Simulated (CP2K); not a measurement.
# CH3F3Si (methyltrifluorosilane) at PBE/6-31G(d) (spherical functions)

What is the vertical ionisation energy of CH3F3Si (methyltrifluorosilane) at PBE/6-31G* (spherical functions)? 

Program for the calculation: CP2K 2026.2.

2 further runs of the same task are left out: 2 that didn't finish.

### Step 1. The molecule

CH3F3Si has 8 atoms, charge 0, and is taken as a singlet. SMILES: `C[Si](F)(F)F`. The coordinates come from a PBE0-D4/def2-TZVP relaxation.

Bond lengths: C1–Si2 1.828 Å, Si2–F3 1.579 Å, Si2–F4 1.579 Å, Si2–F5 1.579 Å, C1–H6 1.092 Å, C1–H7 1.092 Å, C1–H8 1.092 Å. Some angles: C1–Si2–F3 111.8°, C1–Si2–F4 111.8°, C1–Si2–F5 111.8°, F3–Si2–F4 107.1°, F3–Si2–F5 107.1°, F4–Si2–F5 107.1°, Si2–C1–H6 110.5°, Si2–C1–H7 110.5°, Si2–C1–H8 110.5°, H6–C1–H7 108.4°.

### Step 2. A single-point energy at PBE/6-31G(d) (spherical functions)

Input file molecule.xyz:

```xyz
8

C     -0.805300    -0.182700     0.524000
Si     0.702800     0.141500    -0.456400
F      1.973400    -0.547200     0.179200
F      0.569400    -0.403000    -1.932400
F      1.014000     1.686000    -0.557800
H     -1.002200    -1.255200     0.579500
H     -0.690300     0.199900     1.540100
H     -1.669800     0.303700     0.067900
```

Input file mol.inp:

```
&FORCE_EVAL
    METHOD Quickstep
    &DFT
        BASIS_SET_FILE_NAME ./6_31gs.basis
        POTENTIAL_FILE_NAME POTENTIAL
        &QS
            METHOD GAPW
            EPS_DEFAULT 1.0E-10
        &END
        &MGRID
            CUTOFF 280
            REL_CUTOFF 50
            NGRIDS 4
        &END
        &POISSON
            PERIODIC NONE
            POISSON_SOLVER MULTIPOLE
        &END
        &SCF
            SCF_GUESS ATOMIC
            EPS_SCF 1.0E-06
            MAX_SCF 50
            &OT
                MINIMIZER CG
                PRECONDITIONER FULL_ALL
            &END
            &OUTER_SCF
                EPS_SCF 1.0E-06
                MAX_SCF 10
            &END
        &END
        &XC
            &XC_FUNCTIONAL
                &GGA_X_PBE
                &END
                &GGA_C_PBE
                &END
            &END
        &END
        &PRINT
            &MOMENTS
                PERIODIC F
                REFERENCE COM
                MAX_MOMENT 1
            &END
            &MO_CUBES
                NLUMO 3
                NHOMO -1
                WRITE_CUBE F
            &END
            &LOWDIN ON
            &END
            &HIRSHFELD OFF
            &END
        &END
    &END
    &SUBSYS
        &CELL
            ABC 10.6 9.9 10.5
            PERIODIC NONE
        &END
        &TOPOLOGY
            COORD_FILE_NAME molecule.xyz
            COORD_FILE_FORMAT XYZ
            &CENTER_COORDINATES
            &END
        &END
        &KIND C
            BASIS_SET 6-31Gs
            POTENTIAL ALL
            LEBEDEV_GRID 194
            RADIAL_GRID 100
        &END
        &KIND Si
            BASIS_SET 6-31Gs
            POTENTIAL ALL
            LEBEDEV_GRID 194
            RADIAL_GRID 100
        &END
        &KIND F
            BASIS_SET 6-31Gs
            POTENTIAL ALL
            LEBEDEV_GRID 194
            RADIAL_GRID 100
        &END
        &KIND H
            BASIS_SET 6-31Gs
            POTENTIAL ALL
            LEBEDEV_GRID 194
            RADIAL_GRID 100
        &END
    &END
&END
&GLOBAL
    PROJECT mol
    RUN_TYPE ENERGY
    PRINT_LEVEL MEDIUM
&END
```

The run is started by

```bash
$ OMP_NUM_THREADS=1 cp2k.psmp -i mol.inp > mol.out 2>&1
```

What it wrote:

```text
CP2K| version string:                                       CP2K version 2026.2
[...]
 GLOBAL| Method name                                                        CP2K
[...]
 GLOBAL| Run type                                                         ENERGY
[...]
 DFT| Spin restricted Kohn-Sham (RKS) calculation                            RKS
 DFT| Multiplicity                                                             1
[...]
 DFT| Charge                                                                   0
[...]
 FUNCTIONAL| GGA_X_PBE:
[...]
 FUNCTIONAL| GGA_C_PBE:
[...]
 QS| Method:                                                                GAPW
[...]
 QS| Density cutoff [a.u.]:                                                140.0
[...]
 QS| Relative density cutoff [a.u.]:                                        25.0
[...]
                             - Atoms:                                          8
[...]
                             - Spherical basis functions:                     80
[...]
 Number of electrons:                                                         50
[...]
     1 OT CG       0.15E+00    0.7     0.36808526      -605.4095200180 -6.05E+02
[...]
     4 OT CG       0.14E+00    0.8     0.00000027      -628.6156632863 -2.95E-10
  *** SCF run converged in     4 steps ***
[...]
  Overlap energy of the core charge distribution:               0.00000269013624
  Self energy of the core charge distribution:               -472.69474479478146
  Core Hamiltonian energy:                                   -181.34449839419392
  Hartree energy:                                             106.58829053468145
  Exchange-correlation energy:                                -19.40795770478829
[...]
                     Mulliken Population Analysis
 #  Atom  Element  Kind  Atomic population                           Net charge
       1     C        1          6.753172                             -0.753172
       2     Si       2         12.872933                              1.127067
       3     F        3          9.335053                             -0.335053
       4     F        3          9.334946                             -0.334946
       5     F        3          9.334796                             -0.334796
       6     H        4          0.789886                              0.210114
       7     H        4          0.789679                              0.210321
       8     H        4          0.789535                              0.210465
 # Total charge                             50.000000                 -0.000000
[...]
  Dipole moment [Debye]
    X= -0.1838620E+01 Y= -0.3943683E+00 Z=  0.1194771E+01  Total=      2.2278976
[...]
 HOMO - LUMO gap [eV] :    9.316988
 ENERGY| Total FORCE_EVAL ( QS ) energy [hartree]           -628.615663286323525
[...]
```

Run time: 65 s. Hardware: 1 thread of Arm Neoverse V2, shared host; peak memory 0.57 GiB.

### Step 3. The doublet cation, same level

Input file gas.inp:

```
&FORCE_EVAL
  METHOD QUICKSTEP
  &DFT
    BASIS_SET_FILE_NAME ./6_31gs.basis
    POTENTIAL_FILE_NAME POTENTIAL
    CHARGE 1
    MULTIPLICITY 2
    UKS T
    &QS
      METHOD GAPW
      EPS_DEFAULT 1.0E-10
    &END QS
    &MGRID
      CUTOFF 280
      REL_CUTOFF 50
      NGRIDS 4
    &END MGRID
    &POISSON
      PERIODIC NONE
      POISSON_SOLVER MULTIPOLE
    &END POISSON
    &SCF
      SCF_GUESS ATOMIC
      EPS_SCF 1.0E-06
      MAX_SCF 40
      &OT
        MINIMIZER CG
        PRECONDITIONER FULL_SINGLE_INVERSE
        LINESEARCH 3PNT
      &END OT
      &OUTER_SCF
        EPS_SCF 1.0E-06
        MAX_SCF 10
      &END OUTER_SCF
    &END SCF
    &XC
      &XC_FUNCTIONAL
        &GGA_X_PBE
        &END GGA_X_PBE
        &GGA_C_PBE
        &END GGA_C_PBE
      &END XC_FUNCTIONAL
    &END XC
    &PRINT
      &MOMENTS
        PERIODIC F
        REFERENCE COM
        MAX_MOMENT 1
      &END MOMENTS
      &MO_CUBES
        NLUMO 1
        NHOMO -1
        WRITE_CUBE F
      &END MO_CUBES
      &LOWDIN ON
      &END LOWDIN
      &HIRSHFELD OFF
      &END HIRSHFELD
    &END PRINT
  &END DFT
  &SUBSYS
    &CELL
      ABC 10.6 9.9 10.5
      PERIODIC NONE
    &END CELL
    &COORD
      C      4.342900     4.551900     5.970150
      Si     5.851000     4.876100     4.989750
      F      7.121600     4.187400     5.625350
      F      5.717600     4.331600     3.513750
      F      6.162200     6.420600     4.888350
      H      4.146000     3.479400     6.025650
      H      4.457900     4.934500     6.986250
      H      3.478400     5.038300     5.514050
    &END COORD
    &KIND C
      BASIS_SET 6-31Gs
      POTENTIAL ALL
      LEBEDEV_GRID 194
      RADIAL_GRID 100
    &END KIND
    &KIND Si
      BASIS_SET 6-31Gs
      POTENTIAL ALL
      LEBEDEV_GRID 194
      RADIAL_GRID 100
    &END KIND
    &KIND F
      BASIS_SET 6-31Gs
      POTENTIAL ALL
      LEBEDEV_GRID 194
      RADIAL_GRID 100
    &END KIND
    &KIND H
      BASIS_SET 6-31Gs
      POTENTIAL ALL
      LEBEDEV_GRID 194
      RADIAL_GRID 100
    &END KIND
  &END SUBSYS
&END FORCE_EVAL
&GLOBAL
  PROJECT_NAME gas
  RUN_TYPE ENERGY
  PRINT_LEVEL MEDIUM
&END GLOBAL
```

The run is started by

```bash
$ OMP_NUM_THREADS=1 cp2k.psmp -i gas.inp -o gas.out
```

What it wrote:

```text
CP2K| version string:                                       CP2K version 2026.2
[...]
 GLOBAL| Method name                                                        CP2K
[...]
 GLOBAL| Run type                                                         ENERGY
[...]
 DFT| Spin unrestricted (spin-polarized) Kohn-Sham calculation               UKS
 DFT| Multiplicity                                                             2
[...]
 DFT| Charge                                                                   1
[...]
 FUNCTIONAL| GGA_X_PBE:
[...]
 FUNCTIONAL| GGA_C_PBE:
[...]
 QS| Method:                                                                GAPW
[...]
 QS| Density cutoff [a.u.]:                                                140.0
[...]
 QS| Relative density cutoff [a.u.]:                                        25.0
[...]
                             - Atoms:                                          8
[...]
                             - Spherical basis functions:                     80
[...]
 Number of electrons:                                                         25
[...]
     1 OT CG       0.64E-01    1.5     0.33529602      -604.5947980643 -6.05E+02
[...]
    20 OT CG       0.50E-03    1.6     0.00000094      -628.1679295548 -4.18E-11
  *** SCF run converged in    20 steps ***
[...]
  Overlap energy of the core charge distribution:               0.00000269013624
  Self energy of the core charge distribution:               -472.69474479478146
  Core Hamiltonian energy:                                   -181.85536925350647
  Hartree energy:                                             107.27225032578956
  Exchange-correlation energy:                                -19.03055841100334
[...]
                     Mulliken Population Analysis
 #  Atom  Element  Kind  Atomic population (alpha,beta) Net charge  Spin moment
       1     C        1         3.568998     3.116792    -0.685790     0.452207
       2     Si       2         6.424051     6.314275     1.261674     0.109775
       3     F        3         4.670214     4.527105    -0.197319     0.143109
       4     F        3         4.670323     4.526516    -0.196839     0.143807
       5     F        3         4.670310     4.526371    -0.196681     0.143939
       6     H        4         0.332045     0.329602     0.338353     0.002443
       7     H        4         0.332023     0.329617     0.338360     0.002405
       8     H        4         0.332036     0.329722     0.338242     0.002315
 # Total charge and spin       25.000000    24.000000     1.000000     1.000000
[...]
  Dipole moment [Debye]
    X= -0.4692535E+01 Y= -0.1006873E+01 Z=  0.3048951E+01  Total=      5.6859279
[...]
 HOMO - LUMO gap [eV] :    0.294321
 ENERGY| Total FORCE_EVAL ( QS ) energy [hartree]           -628.167929554840953
[...]
```

Wall time 17 min (1 thread of Arm Neoverse V2, shared host); peak memory 0.7 GiB.

### Step 4. Results

Level: PBE/6-31G* (spherical functions).

| quantity | value |
| --- | --- |
| singlet CH3F3Si: total energy | -628.61566 Eh |
| singlet CH3F3Si: dipole moment | 2.23 D |
| singlet CH3F3Si: HOMO energy | -8.54 eV |
| singlet CH3F3Si: LUMO energy | 0.78 eV |
| singlet CH3F3Si: HOMO–LUMO gap | 9.32 eV |
| doublet cation: total energy | -628.16793 Eh |
| doublet cation: HOMO energy (highest over α and β) | -16.05 eV |
| doublet cation: LUMO energy (lowest over α and β) | -15.76 eV |
| doublet cation: ⟨S²⟩ | 0.752 |
| vertical ionisation energy (to the doublet cation) | 12.183 eV |

Removing an electron at fixed nuclei costs 12.18 eV (1176 kJ/mol). −ε(HOMO) before ionisation, 8.54 eV, is 3.64 eV below this ionisation energy.
